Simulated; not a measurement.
# AlCNClOF (SMILES O=C=[N][Al]([F])[Cl]): CCSD(T)/cc-pVDZ

What is the vertical ionisation energy of AlCNClOF at CCSD(T)/cc-pVDZ? 

The results are computed with an electronic-structure code.

140 further runs of the same task are left out: 2 that didn't finish, 138 set aside as unsound or not needed. Runs told in other sessions of the task aren't counted.

## 1. Starting point

AlCNClOF has 6 atoms, charge 0, and is taken as a singlet. As SMILES, `O=C=[N][Al]([F])[Cl]`. Geometry: relaxed at PBE0-D4/def2-TZVP. This is one conformer, not always the lowest.

Bond lengths: O1–C2 1.162 Å, C2–N3 1.197 Å, N3–Al4 1.741 Å, Al4–F5 1.632 Å, Al4–Cl6 2.064 Å. Angles: O1–C2–N3 179.5°, C2–N3–Al4 174.7°, N3–Al4–F5 119.2°, N3–Al4–Cl6 121.4°, F5–Al4–Cl6 119.4°.

## 2. The energy at CCSD(T)/cc-pVDZ

in.yaml reads:

```yaml
basis:
  gaussian: {orbitals: cc-pVDZ}
crystal:
  periodic: [false, false, false]
  atoms:
    - {symbol: O, position_ang: [-1.726000, -0.301300, 2.353900]}
    - {symbol: C, position_ang: [-1.034500, -0.244700, 1.421600]}
    - {symbol: "N", position_ang: [-0.321400, -0.196300, 0.461800]}
    - {symbol: Al, position_ang: [0.694800, 0.033100, -0.933400]}
    - {symbol: F, position_ang: [1.379200, -1.268200, -1.642400]}
    - {symbol: Cl, position_ang: [1.050000, 1.913400, -1.707800]}
correlation: {method: ccsd_t, frozen_orbitals: {Al: 5, C: 1, Cl: 5, F: 1, "N": 1, O: 1}}
accuracy: high
scf: {omitted_lower_state_checks: [cluster_reference, increment]}
```

Run with:

```bash
$ dft run in.yaml --threads 1 --pin off --max-ram 3480MiB --events-out events.jsonl --progress --plain --runs-dir runs
```

The program printed:

```text
Warning: RAYON_NUM_THREADS=1 ignored (pool sized by the plan → 1); use --threads N
Functional definition: HF
  name "HF"
  exchange = exact_x
  correlation = 0
these checks for a lower state are left out or cut short: cluster_reference, increment
1929 factors; integrals over basis functions are off by at most 3.1e-9 eV
mean field evaluation 1: about -26343.7209 eV, gradient 4.4e1 eV
mean field evaluation 2: about -26344.2214 eV, gradient 4.5e1 eV
mean field evaluation 4: about -26347.9368 eV, gradient 3.1e0 eV
mean field evaluation 8: about -26348.0069 eV, gradient 3.8e-1 eV
mean field evaluation 16: about -26348.0073 eV, gradient 7.0e-7 eV
mean field -26348.00733432 eV, -968.2714102155 hartree, gradient 2.3e-8 eV, S^2 0.000000; 0 other end points of the search recorded, 0 dependent functions left out
14 core orbitals not correlated: weight in the atoms' cores, before any rotation towards them, 1.000 or more for the frozen orbitals, at most 0.000 for the correlated occupied ones
reference -26348.00733432 eV, -968.2714102155 hartree; 16, 16 occupied and 62, 62 virtual orbitals, 1929 factors
second order -22.45259978 eV of doubles, -0.00000000 eV of singles
cycle   1  -22.10545186 eV  change    3.5e-1 eV  update   1.3e-1
cycle   2  -22.67578472 eV  change   -5.7e-1 eV  update   4.1e-2
cycle   3  -22.82194963 eV  change   -1.5e-1 eV  update   2.0e-2
cycle   4  -22.81390190 eV  change    8.0e-3 eV  update   4.1e-3
cycle   5  -22.80923633 eV  change    4.7e-3 eV  update   1.5e-3
cycle   6  -22.80949080 eV  change   -2.5e-4 eV  update   4.4e-4
cycle   7  -22.80945881 eV  change    3.2e-5 eV  update   1.6e-4
cycle   8  -22.80938495 eV  change    7.4e-5 eV  update   5.6e-5
cycle   9  -22.80938271 eV  change    2.2e-6 eV  update   2.4e-5
cycle  10  -22.80939910 eV  change   -1.6e-5 eV  update   1.0e-5
cycle  11  -22.80938665 eV  change    1.2e-5 eV  update   4.0e-6
cycle  12  -22.80938855 eV  change   -1.9e-6 eV  update   1.7e-6
cycle  13  -22.80938978 eV  change   -1.2e-6 eV  update   5.9e-7
cycle  14  -22.80939020 eV  change   -4.1e-7 eV  update   2.3e-7
cycle  15  -22.80939048 eV  change   -2.9e-7 eV  update   8.6e-8
cycle  16  -22.80939058 eV  change   -1.0e-7 eV  update   4.2e-8
cycle  17  -22.80939045 eV  change    1.4e-7 eV  update   1.7e-7
cycle  18  -22.80939058 eV  change   -1.3e-7 eV  update   5.0e-8
cycle  19  -22.80939053 eV  change    4.5e-8 eV  update   1.9e-8
cycle  20  -22.80939053 eV  change   -1.6e-9 eV  update   7.2e-9
cycle  21  -22.80939053 eV  change    4.0e-9 eV  update   2.6e-9
cycle  22  -22.80939053 eV  change   7.0e-10 eV  update  8.3e-10
perturbative correction -0.68826069 eV, -0.0252931138 hartree
Total energy: -26371.50498554 eV, -969.1349329705 hartree
Checks for a lower state left out: cluster_reference, increment
```

Run time: 26 s. Hardware: 1 thread of Arm Neoverse V2, shared host; peak memory 0.53 GiB.

## 3. The doublet cation

molecule.yaml reads:

```yaml
crystal:
  periodic: [false, false, false]
  atoms:
    - {symbol: O, position_ang: [-1.726000, -0.301300, 2.353900]}
    - {symbol: C, position_ang: [-1.034500, -0.244700, 1.421600]}
    - {symbol: "N", position_ang: [-0.321400, -0.196300, 0.461800]}
    - {symbol: Al, position_ang: [0.694800, 0.033100, -0.933400]}
    - {symbol: F, position_ang: [1.379200, -1.268200, -1.642400]}
    - {symbol: Cl, position_ang: [1.050000, 1.913400, -1.707800]}
basis:
  gaussian:
    orbitals: cc-pVDZ
total_charge: 1
magnetization:
  spin_polarized: true
  initial_magnetization: 1
correlation:
  method: ccsd_t
  frozen_orbitals: {Al: 5, C: 1, Cl: 5, F: 1, "N": 1, O: 1}
accuracy: high
scf:
  omitted_lower_state_checks: [cluster_reference, increment]
```

Run with:

```bash
$ dft run molecule.yaml --threads 1 --pin off --max-ram 3480MiB --events-out events.jsonl --progress --plain --runs-dir runs
```

The program printed:

```text
Warning: RAYON_NUM_THREADS=1 ignored (pool sized by the plan → 1); use --threads N
Functional definition: HF
  name "HF"
  exchange = exact_x
  correlation = 0
these checks for a lower state are left out or cut short: cluster_reference, increment
1929 factors; integrals over basis functions are off by at most 3.1e-9 eV
mean field evaluation 1: about -26329.4387 eV, gradient 4.2e1 eV
mean field evaluation 2: about -26329.5707 eV, gradient 4.2e1 eV
mean field evaluation 4: about -26336.1363 eV, gradient 3.0e0 eV
mean field evaluation 8: about -26336.2503 eV, gradient 6.5e-1 eV
mean field evaluation 16: about -26336.3196 eV, gradient 4.9e-1 eV
mean field evaluation 32: about -26336.0896 eV, gradient 4.6e0 eV
mean field evaluation 64: about -26334.7752 eV, gradient 8.5e0 eV
mean field evaluation 96: about -26336.1443 eV, gradient 3.6e-1 eV
mean field evaluation 128: about -26337.4150 eV, gradient 3.7e-1 eV
mean field evaluation 160: about -26337.5510 eV, gradient 3.9e-1 eV
mean field evaluation 192: about -26337.4783 eV, gradient 4.1e-1 eV
mean field -26337.55425250 eV, -967.8872665439 hartree, gradient 5.2e-8 eV, S^2 0.915112; 15 other end points of the search recorded, 0 dependent functions left out
14 core orbitals not correlated: weight in the atoms' cores, before any rotation towards them, 1.000 or more for the frozen orbitals, at most 0.000 for the correlated occupied ones
reference -26337.55425250 eV, -967.8872665439 hartree; 16, 15 occupied and 62, 63 virtual orbitals, 1929 factors
second order -20.93664676 eV of doubles, -0.00000000 eV of singles
cycle   1  -21.10271324 eV  change   -1.7e-1 eV  update   1.4e-1
cycle   2  -21.75651788 eV  change   -6.5e-1 eV  update   5.2e-2
cycle   3  -22.02627082 eV  change   -2.7e-1 eV  update   3.9e-2
cycle   4  -22.06338016 eV  change   -3.7e-2 eV  update   1.6e-2
cycle   5  -22.06023517 eV  change    3.1e-3 eV  update   1.1e-2
cycle   6  -22.06516615 eV  change   -4.9e-3 eV  update   6.4e-3
cycle   7  -22.07257363 eV  change   -7.4e-3 eV  update   5.5e-3
cycle   8  -22.07576565 eV  change   -3.2e-3 eV  update   3.5e-3
cycle   9  -22.07462273 eV  change    1.1e-3 eV  update   1.7e-3
cycle  10  -22.07440116 eV  change    2.2e-4 eV  update   9.6e-4
cycle  11  -22.07383095 eV  change    5.7e-4 eV  update   4.7e-4
cycle  12  -22.07374168 eV  change    8.9e-5 eV  update   3.0e-4
cycle  13  -22.07388183 eV  change   -1.4e-4 eV  update   1.7e-4
cycle  14  -22.07397523 eV  change   -9.3e-5 eV  update   9.8e-5
cycle  15  -22.07407778 eV  change   -1.0e-4 eV  update   4.7e-5
cycle  16  -22.07412501 eV  change   -4.7e-5 eV  update   2.4e-5
cycle  17  -22.07415634 eV  change   -3.1e-5 eV  update   1.2e-5
cycle  18  -22.07417628 eV  change   -2.0e-5 eV  update   6.3e-6
cycle  19  -22.07418394 eV  change   -7.7e-6 eV  update   3.8e-6
cycle  20  -22.07418358 eV  change    3.5e-7 eV  update   2.0e-6
cycle  21  -22.07418321 eV  change    3.7e-7 eV  update   1.4e-6
cycle  22  -22.07418205 eV  change    1.2e-6 eV  update   9.5e-7
cycle  23  -22.07418206 eV  change   -8.5e-9 eV  update   7.4e-7
cycle  24  -22.07418219 eV  change   -1.3e-7 eV  update   5.9e-7
cycle  25  -22.07418223 eV  change   -4.4e-8 eV  update   5.4e-7
cycle  26  -22.07418153 eV  change    7.1e-7 eV  update   5.2e-7
cycle  27  -22.07418168 eV  change   -1.5e-7 eV  update   5.0e-7
cycle  28  -22.07418175 eV  change   -7.1e-8 eV  update   4.8e-7
cycle  29  -22.07418186 eV  change   -1.1e-7 eV  update   4.5e-7
cycle  30  -22.07418201 eV  change   -1.5e-7 eV  update   3.8e-7
cycle  31  -22.07418200 eV  change    6.4e-9 eV  update   2.9e-7
cycle  32  -22.07418182 eV  change    1.9e-7 eV  update   1.9e-7
cycle  33  -22.07418173 eV  change    9.0e-8 eV  update   8.7e-8
cycle  34  -22.07418170 eV  change    2.9e-8 eV  update   4.7e-8
cycle  35  -22.07418168 eV  change    1.7e-8 eV  update   3.0e-8
cycle  36  -22.07418169 eV  change   -3.0e-9 eV  update   8.5e-9
cycle  37  -22.07418169 eV  change   -2.6e-9 eV  update   3.5e-9
perturbative correction -0.66015781 eV, -0.0242603520 hartree
Total energy: -26360.28859200 eV, -968.7227381105 hartree
Checks for a lower state left out: cluster_reference, increment
```

Wall time 2.5 min (1 thread of Arm Neoverse V2, shared host); peak memory 1.1 GiB.

## 4. Summary of results

Level: CCSD(T)/cc-pVDZ, 14 core orbitals frozen.

| quantity | value |
| --- | --- |
| singlet AlCNClOF: total energy | -969.13493 Eh |
| singlet AlCNClOF: correlation energy (14 core orbitals frozen) | -863.5 mEh |
| singlet AlCNClOF: (T) correction | -25.29 mEh |
| singlet AlCNClOF: T1 diagnostic | 0.016 |
| doublet cation: total energy | -968.72274 Eh |
| doublet cation: correlation energy (14 core orbitals frozen) | -835.5 mEh |
| doublet cation: (T) correction | -24.26 mEh |
| doublet cation: ⟨S²⟩ of the reference determinant | 0.915 |
| doublet cation: T1 diagnostic | 0.031 |
| vertical ionisation energy (to the doublet cation) | 11.216 eV |

Removing an electron at fixed nuclei costs 11.22 eV (259 kcal/mol). The triples (singlet AlCNClOF) make up 2.9 % of the correlation energy. ⟨S²⟩ (doublet cation) is 0.92 where a pure doublet has 0.75: the reference is spin-contaminated. The triples (doublet cation) make up 2.9 % of the correlation energy.
